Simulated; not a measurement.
**HfZrTe4: a trial structure relaxed**

Aim: relax a trial structure of HfZrTe4 and see where it ends.

Method: DFT PBE, scalar-relativistic, plane waves, PAW.

### 1 The structure to begin with

Symmetry: P-3m1, No. 164, trigonal system. The conventional cell has a = 3.872 Å, b = 3.872 Å, c = 13.468 Å, α = 90.00°, β = 90.00°, γ = 120.00°. Around Zr (site symmetry -3m) lie 6 Te at 2.81 Å. Hf (site symmetry -3m) is surrounded by 6 Te at 2.81 Å. Te (site symmetry 3m) has 3 Zr at 2.81 Å as nearest neighbours. Around Te (site symmetry 3m) lie 3 Hf at 2.81 Å.

Coordinates:

```cif
data_structure
_symmetry_space_group_name_H-M 'P-3m1'
_symmetry_Int_Tables_number 164
_cell_length_a 3.8716
_cell_length_b 3.8716
_cell_length_c 13.4676
_cell_angle_alpha 90.000
_cell_angle_beta 90.000
_cell_angle_gamma 120.000
_cell_volume 174.82
loop_
_atom_site_label
_atom_site_type_symbol
_atom_site_symmetry_multiplicity
_atom_site_Wyckoff_symbol
_atom_site_fract_x
_atom_site_fract_y
_atom_site_fract_z
_atom_site_occupancy
Zr1 Zr 1 b 0.00000 0.00000 0.50000 1
Hf1 Hf 1 a 0.00000 0.00000 0.00000 1
Te1 Te 2 d 0.66667 0.33333 0.37341 1
Te2 Te 2 d 0.66667 0.33333 0.87341 1
```

The start is an ordering of an alloy on its end members' structure types: elements ordered on the sites of the ZrTe2 type, Hf/Zr on Zr (P-3m1, No. 164).

### 2 Probe: one point on a coarse mesh

Contents of input.yaml:

```yaml
crystal:
  lattice:
    - [3.87156996, 0.0, 0.0]
    - [-1.93578498, 3.35287794, 0.0]
    - [0.0, 0.0, 13.46761987]
  atoms:
    - { symbol: Zr, position: [0.0, 0.0, 0.5] }
    - { symbol: Hf, position: [0.0, 0.0, 0.0] }
    - { symbol: Te, position: [0.66666667, 0.33333333, 0.37340593] }
    - { symbol: Te, position: [0.66666667, 0.33333333, 0.87340593] }
    - { symbol: Te, position: [0.33333333, 0.66666667, 0.12659407] }
    - { symbol: Te, position: [0.33333333, 0.66666667, 0.62659407] }
basis:
  ecutwfc: 420
kpoints:
  mp_grid: { grid: [6, 6, 2] }
hamiltonian:
  xc: pbe
scf:
  occupations: { method: gaussian, width: 0.1 }
  lower_state_search: "off"
output:
  forces: true
  stress: true
  eigenvalues: true
```

Command:

```console
dft run input.yaml --threads 1 --pin off --max-ram 2560MiB --backend cpu --events-out ev --progress --plain --runs-dir out
```

Further runs follow: coarse relaxation; spin check on a coarse mesh; relaxation on the finer mesh.

Before running it: what results should come out? Wanted: conventional cell; volume; energy over the elements; gap on the mesh.

The runs gave:

```
                              quantity                                                                        value
symmetry at the end (tolerance 0.05 Å)                                                  space group P-3m1 (No. 164)
                     conventional cell  a = 3.972 Å, b = 3.972 Å, c = 14.291 Å, α = 90.00°, β = 90.00°, γ = 120.00°
                                volume                                                                32.55 Å³/atom
              energy over the elements                                                                -0.86 eV/atom
                       gap on the mesh                                                                 none (metal)
```

**Reading.** The space group P-3m1 (No. 164) is kept, and the volume per atom grows by 11.7 % from the first guess. A negative formation energy is needed for stability but isn't enough; other structures and compounds were not set against it here. No finished test with a distortion of lower symmetry is shown, so the end may be a saddle point. The runs treat Hf, Te without spin-orbit coupling. Layers here are held mostly by dispersion, which this level lacks, so their spacing and the stiffness across them are unreliable there. Other magnetic orders were not searched.

Wall-clock times with 6 atoms in the input, where recorded: PBE single point (2 runs), 8.1 to 35 s each; PBE cell relaxation (2 runs), 57 s to 3.4 min each. They ran on one thread of Intel Xeon Platinum 8375C (Ice Lake). This isn't a like-for-like benchmark. The hosts were shared, and the program was a development build.
